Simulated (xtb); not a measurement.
**doublet [C2HCl5]+ at 3 levels**

We compute a comparison of 3 runs (GFN2-xTB, GFN0-xTB, GFN1-xTB) of doublet [C2HCl5]+. 

Program for the calculation: xtb 6.7.1.

6 further runs of the same task are left out: 6 set aside as unsound or not needed.

### Step 1. The molecule

[C2HCl5]+: 8 atoms, total charge +1, spin state doublet. SMILES of the parent species: `ClC(Cl)C(Cl)(Cl)Cl`. The shape is that of a GFN2-xTB optimisation. That shape belongs to the parent species and isn't relaxed for this state.

Bond lengths: Cl1–C2 1.771 Å, C2–Cl3 1.771 Å, C2–C4 1.523 Å, C4–Cl5 1.767 Å, C4–Cl6 1.777 Å, C4–Cl7 1.776 Å, C2–H8 1.093 Å. Some angles: Cl1–C2–Cl3 110.1°, Cl1–C2–C4 109.7°, Cl3–C2–C4 109.7°, C2–C4–Cl5 111.0°, C2–C4–Cl6 109.0°, C2–C4–Cl7 109.1°, Cl5–C4–Cl6 109.5°, Cl5–C4–Cl7 109.6°, Cl6–C4–Cl7 108.7°, Cl1–C2–H8 108.4°.

### Step 2. Energy and forces at GFN2-xTB (run 1)

File .CHRG:

```
1
```

File .UHF:

```
1
```

File start.xyz:

```xyz
8

Cl    -0.99277    -0.22584     1.88582
C     -0.77582     0.04485     0.14941
Cl    -1.56267    -1.24726    -0.77059
C      0.71037     0.08207    -0.18333
Cl     1.49220    -1.44683     0.23252
Cl     0.90578     0.39428    -1.92128
Cl     1.47461     1.40561     0.72092
H     -1.25170     0.99312    -0.11347
```

Launch:

```bash
xtb start.xyz --grad --json | tee start.out
```

The program printed:

```text
* xtb version 6.7.1
[...]
          :  # basis functions                  59          :
[...]
          :  # electrons                        43          :
[...]
          :  Hamiltonian                  GFN2-xTB          :
[...]
          :  net charge                          1          :
          :  unpaired electrons                  1          :
[...]
   *** convergence criteria satisfied after 22 iterations ***
[...]
         ::                     SUMMARY                     ::
         :::::::::::::::::::::::::::::::::::::::::::::::::::::
         :: total energy             -26.984757558700 Eh    ::
         :: gradient norm              0.017320780308 Eh/a0 ::
         :: HOMO-LUMO gap              5.541797554158 eV    ::
         ::.................................................::
         :: SCC energy               -27.035357375196 Eh    ::
         :: -> isotropic ES            0.114884916185 Eh    ::
         :: -> anisotropic ES         -0.003849156697 Eh    ::
         :: -> anisotropic XC          0.002109563607 Eh    ::
         :: -> dispersion             -0.010796490294 Eh    ::
         :: repulsion energy           0.050599816496 Eh    ::
         :: add. restraining           0.000000000000 Eh    ::
         :: total charge               1.000000000006 e     ::
         :::::::::::::::::::::::::::::::::::::::::::::::::::::
[...]
        22        1.5502           -0.6357124             -17.2986 (HOMO)
        23                         -0.4320551             -11.7568 (LUMO)
[...]
          | TOTAL ENERGY              -26.984757558700 Eh   |
          | GRADIENT NORM               0.017320780308 Eh/α |
          | HOMO-LUMO GAP               5.541797554158 eV   |
           -------------------------------------------------
[...]
```

Standard error:

```text
normal termination of xtb
```

Wall time 0.039 s (1 thread of Arm Neoverse V1, shared host).

### Step 3. Energy and gradient at GFN0-xTB (run 2)

File mol.coord:

```
$coord
     -1.876063404745     -0.426775747985      3.563683320342  cl
     -1.466087322007      0.084754216689      0.282343980280  c
     -2.953018323169     -2.356979806201     -1.456204054375  cl
      1.342404747150      0.155089823048     -0.346443490428  c
      2.819849323167     -2.734112448892      0.439399118498  cl
      1.711676129164      0.745081216417     -3.630693008721  cl
      2.786609040634      2.656217938035      1.362341357765  cl
     -2.365370190194      1.876724808888     -0.214427223361  h
$end
```

Launch:

```bash
xtb mol.coord --gfn 0 --grad -c 1 -u 1 -P 1 > run.log 2> xtb.err
```

The program printed:

```text
* xtb version 6.7.1
[...]
          :  # basis functions                  60          :
[...]
          :  # electrons                        43          :
[...]
 Zeroth order Hamiltonian       ...        0 min,  0.001 sec ( 14.400%)
[...]
         ::                     SUMMARY                     ::
         :::::::::::::::::::::::::::::::::::::::::::::::::::::
         :: total energy             -24.364914870785 Eh    ::
         :: gradient norm              0.062073609124 Eh/a0 ::
         :: HOMO-LUMO gap              5.118443355678 eV    ::
         ::.................................................::
         :: H0 energy                -25.840037616176 Eh    ::
         :: repulsion energy           0.054411002374 Eh    ::
         :: electrostat energy         1.424838849830 Eh    ::
         :: -> Gsolv                   0.000000000000 Eh    ::
         ::    -> Gsasa                0.000000000000 Eh    ::
         ::    -> Gshift               0.000000000000 Eh    ::
         :: dispersion energy         -0.004127106812 Eh    ::
         :: short-range corr.          0.000000000000 Eh    ::
         :: add. restraining           0.000000000000 Eh    ::
         :: total charge               1.000000000000 e     ::
         :::::::::::::::::::::::::::::::::::::::::::::::::::::
[...]
        22        1.0286           -0.4271794             -11.6241 (HOMO)
        23                         -0.2390801              -6.5057 (LUMO)
[...]
          | TOTAL ENERGY              -24.364914870785 Eh   |
          | GRADIENT NORM               0.062073609124 Eh/α |
          | HOMO-LUMO GAP               5.118443355678 eV   |
           -------------------------------------------------
[...]
```

Standard error:

```text
normal termination of xtb
```

It took 0.026 s on 1 thread of Arm Neoverse V1, shared host.

### Step 4. Energy and forces at GFN1-xTB (run 3)

Edit start.xyz of step 2 so:

```diff
@@ -1,3 +1,3 @@
 8
-
+start
 Cl    -0.99277    -0.22584     1.88582
```

Launch:

```bash
xtb start.xyz --gfn 1 --json --chrg 1 -u 1 --grad | tee out.txt
```

The program printed:

```text
* xtb version 6.7.1
[...]
          :  # basis functions                  60          :
[...]
          :  # electrons                        43          :
[...]
          :  Hamiltonian                  GFN1-xTB          :
[...]
          :  net charge                          1          :
          :  unpaired electrons                  1          :
[...]
   *** convergence criteria satisfied after 18 iterations ***
[...]
         ::                     SUMMARY                     ::
         :::::::::::::::::::::::::::::::::::::::::::::::::::::
         :: total energy             -25.457730972903 Eh    ::
         :: gradient norm              0.014145619219 Eh/a0 ::
         :: HOMO-LUMO gap              5.448982352383 eV    ::
         ::.................................................::
         :: SCC energy               -25.511216511554 Eh    ::
         :: -> electrostatic           0.113811418929 Eh    ::
         :: repulsion energy           0.059411710382 Eh    ::
         :: dispersion energy         -0.005926171730 Eh    ::
         :: halogen bond corr.         0.000000000000 Eh    ::
         :: add. restraining           0.000000000000 Eh    ::
         :: total charge               1.000000000125 e     ::
         :::::::::::::::::::::::::::::::::::::::::::::::::::::
[...]
        22        1.3483           -0.6362860             -17.3142 (HOMO)
        23                         -0.4360395             -11.8652 (LUMO)
[...]
          | TOTAL ENERGY              -25.457730972903 Eh   |
          | GRADIENT NORM               0.014145619219 Eh/α |
          | HOMO-LUMO GAP               5.448982352383 eV   |
           -------------------------------------------------
[...]
```

Standard error:

```text
normal termination of xtb
```

It took 0.04 s on 1 thread of Arm Neoverse V1, shared host.

### Step 5. All runs side by side

```tsv
run	level	energy (Eh)	HOMO energy (eV)	LUMO energy (eV)	dispersion energy (kJ/mol)	wall time
1	GFN2-xTB	-26.984758	-17.30	-11.76	-28.35	0.039 s
2	GFN0-xTB	-24.364915	-11.62	-6.51	-10.84	0.026 s
3	GFN1-xTB	-25.457731	-17.31	-11.87	-15.56	0.04 s
```

### Step 6. Results

| quantity | value |
| --- | --- |
| run 3: total energy | -25.45773 Eh |
| run 3: HOMO energy (partly filled) | -17.31 eV |
| run 3: LUMO energy | -11.87 eV |
| run 3: dispersion energy | -15.56 kJ/mol |
| run 3: largest force on an atom | 0.323 eV/Å |

Force-field and semi-empirical energies have zeros of their own, so their totals don't compare. All runs together took 0.1 s, the longest 0.04 s.
